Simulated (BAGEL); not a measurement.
**UHF/STO-3G (density fitting with cc-pvqz-jkfit) run of C2F5 (pentafluoroethyl)**

Aim: the vertical doublet–quartet gap of C2F5 (pentafluoroethyl) at UHF/STO-3G (density fitting with cc-pvqz-jkfit), from 2 runs. 

The calculation is run with BAGEL 1.2.2.

**1. The system as given**

The species is C2F5 (7 atoms), meant as a doublet with charge 0. SMILES: `F[C](F)C(F)(F)F`. The coordinates come from a PBE0-D4/def2-TZVP relaxation.

Bond lengths: F1–C2 1.312 Å, C2–F3 1.312 Å, C2–C4 1.514 Å, C4–F5 1.327 Å, C4–F6 1.327 Å, C4–F7 1.338 Å. Angles: F1–C2–F3 112.2°, F1–C2–C4 114.4°, F3–C2–C4 114.4°, C2–C4–F5 109.8°, C2–C4–F6 109.7°, C2–C4–F7 111.6°, F5–C4–F6 109.4°, F5–C4–F7 108.1°, F6–C4–F7 108.1°.

**2. The energy at UHF/STO-3G (density fitting with cc-pvqz-jkfit)**

input.json

```json
{ "bagel": [

{
  "title": "molecule",
  "basis": "sto-3g",
  "df_basis": "cc-pvqz-jkfit",
  "angstrom": true,
  "geometry": [
    { "atom": "F", "xyz": [    1.561030,   -0.846020,    0.512950 ] },
    { "atom": "C", "xyz": [    0.322010,   -0.468420,    0.723150 ] },
    { "atom": "F", "xyz": [   -0.464130,   -1.481230,    1.002660 ] },
    { "atom": "C", "xyz": [   -0.228340,    0.480800,   -0.320510 ] },
    { "atom": "F", "xyz": [    0.577960,    1.527090,   -0.444820 ] },
    { "atom": "F", "xyz": [   -1.434800,    0.896110,    0.043240 ] },
    { "atom": "F", "xyz": [   -0.333720,   -0.108340,   -1.516660 ] }
  ]
},
{ "title": "uhf", "nopen": 1 },
{ "title": "print", "file": "orbitals.molden", "orbitals": true }

]}
```

Launch:

```sh
$ BAGEL_NUM_THREADS=1 BAGEL input.json > input.out
```

Log:

```text
* using 1 threads per process

  ===============================================================
  ===============================================================

  *** Geometry ***

  { "atom" : "F", "xyz" : [      2.949919,     -1.598746,      0.969335 ] },
  { "atom" : "C", "xyz" : [      0.608511,     -0.885186,      1.366555 ] },
  { "atom" : "F", "xyz" : [     -0.877079,     -2.799119,      1.894753 ] },
  { "atom" : "C", "xyz" : [     -0.431500,      0.908580,     -0.605676 ] },
  { "atom" : "F", "xyz" : [      1.092186,      2.885782,     -0.840588 ] },
  { "atom" : "F", "xyz" : [     -2.711379,      1.693402,      0.081712 ] },
  { "atom" : "F", "xyz" : [     -0.630639,     -0.204733,     -2.866072 ] },

  Number of auxiliary basis functions:      742

  Since a DF basis is specified, we compute 2- and 3-index integrals:
    o Being stored without compression. Storage requirement is 0.007 GB

  Number of basis functions:       35
  Number of electrons      :       57

    * METHOD: MOLECULE                             0.27

  *** Open-shell HF ***

  === Nuclear Repulsion ===
   346.1120023625

      * DIIS with orbital gradients will be used.

  === UHF iteration (sto-3g) ===
      0       -564.67669965          0.05344933           0.07
      1       -564.92410670          0.01637157           0.06
      2       -564.94876082          0.00528431           0.06
      3       -564.95173375          0.00146584           0.06
      4       -564.95264399          0.00033022           0.06
      5       -564.95273819          0.00006904           0.06
      6       -564.95274530          0.00001794           0.06
      7       -564.95274662          0.00000556           0.06
      8       -564.95274689          0.00000277           0.06
      9       -564.95274699          0.00000118           0.06
     10       -564.95274701          0.00000051           0.06
     11       -564.95274701          0.00000021           0.06
     12       -564.95274701          0.00000006           0.06
     13       -564.95274701          0.00000002           0.06
     14       -564.95274701          0.00000001           0.06
    * SCF iteration converged.

    * S^2 (UHF) is 0.7558

    * Permanent dipole moment:
           (   -0.044556,     0.017482,    -0.160796) a.u.

    * METHOD: UHF                                  0.99

    * METHOD: PRINT                                0.00

  ===============================================================
```

Wall time 1.4 s (1 thread of AMD EPYC 9R45 (Zen 5), shared host).

**3. The quartet**

input.json

```json
{ "bagel" : [

{
  "title" : "molecule",
  "basis" : "sto-3g",
  "df_basis" : "cc-pvqz-jkfit",
  "angstrom" : "true",
  "geometry" : [
    { "atom" : "F", "xyz" : [    1.561030,   -0.846020,    0.512950 ] },
    { "atom" : "C", "xyz" : [    0.322010,   -0.468420,    0.723150 ] },
    { "atom" : "F", "xyz" : [   -0.464130,   -1.481230,    1.002660 ] },
    { "atom" : "C", "xyz" : [   -0.228340,    0.480800,   -0.320510 ] },
    { "atom" : "F", "xyz" : [    0.577960,    1.527090,   -0.444820 ] },
    { "atom" : "F", "xyz" : [   -1.434800,    0.896110,    0.043240 ] },
    { "atom" : "F", "xyz" : [   -0.333720,   -0.108340,   -1.516660 ] }
  ]
},
{ "title" : "uhf", "charge" : 0, "nopen" : 3 },
{ "title" : "print", "file" : "orbitals.molden", "orbitals" : "true" }

]}
```

Launch:

```sh
$ BAGEL_NUM_THREADS=1 BAGEL input.json > input.out
```

Log:

```text
* using 1 threads per process

  ===============================================================
  ===============================================================

  *** Geometry ***

  { "atom" : "F", "xyz" : [      2.949919,     -1.598746,      0.969335 ] },
  { "atom" : "C", "xyz" : [      0.608511,     -0.885186,      1.366555 ] },
  { "atom" : "F", "xyz" : [     -0.877079,     -2.799119,      1.894753 ] },
  { "atom" : "C", "xyz" : [     -0.431500,      0.908580,     -0.605676 ] },
  { "atom" : "F", "xyz" : [      1.092186,      2.885782,     -0.840588 ] },
  { "atom" : "F", "xyz" : [     -2.711379,      1.693402,      0.081712 ] },
  { "atom" : "F", "xyz" : [     -0.630639,     -0.204733,     -2.866072 ] },

  Number of auxiliary basis functions:      742

  Since a DF basis is specified, we compute 2- and 3-index integrals:
    o Being stored without compression. Storage requirement is 0.007 GB

  Number of basis functions:       35
  Number of electrons      :       57

    * METHOD: MOLECULE                             0.27

  *** Open-shell HF ***

  === Nuclear Repulsion ===
   346.1120023625

      * DIIS with orbital gradients will be used.

  === UHF iteration (sto-3g) ===
      0       -564.23787178          0.04163834           0.06
      1       -564.40609966          0.01393964           0.06
      2       -564.42518992          0.00488926           0.06
      3       -564.42828631          0.00143118           0.06
      4       -564.42987192          0.00078807           0.06
      5       -564.43076601          0.00065192           0.06
      6       -564.43149099          0.00056171           0.06
      7       -564.43283409          0.00033739           0.06
      8       -564.43320838          0.00018346           0.06
      9       -564.43319659          0.00013869           0.06
[... 21 lines of this table left out ...]
     31       -564.43324184          0.00000002           0.06
     32       -564.43324184          0.00000002           0.06
     33       -564.43324184          0.00000001           0.06
     34       -564.43324184          0.00000001           0.06
    * SCF iteration converged.

    * S^2 (UHF) is 3.7705

    * Permanent dipole moment:
           (    0.025495,    -0.250756,    -0.219742) a.u.

    * METHOD: UHF                                  2.26

    * METHOD: PRINT                                0.00

  ===============================================================
```

It took 2.7 s on 1 thread of AMD EPYC 9R45 (Zen 5), shared host.

**4. Outcome**

Level: UHF/STO-3G (density fitting with cc-pvqz-jkfit).

| quantity | value |
| --- | --- |
| doublet: total energy | -564.95275 Eh |
| doublet: dipole moment | 0.43 D |
| doublet: ⟨S²⟩ | 0.756 |
| quartet: total energy | -564.43324 Eh |
| quartet: dipole moment | 0.85 D |
| quartet: ⟨S²⟩ | 3.771 |
| vertical energy of the quartet above the doublet | 14.136 eV |

**Reading.** At this shape the quartet lies 14.14 eV (326 kcal/mol) above the doublet. In a minimal basis such a difference can be off by several eV, whatever the method.
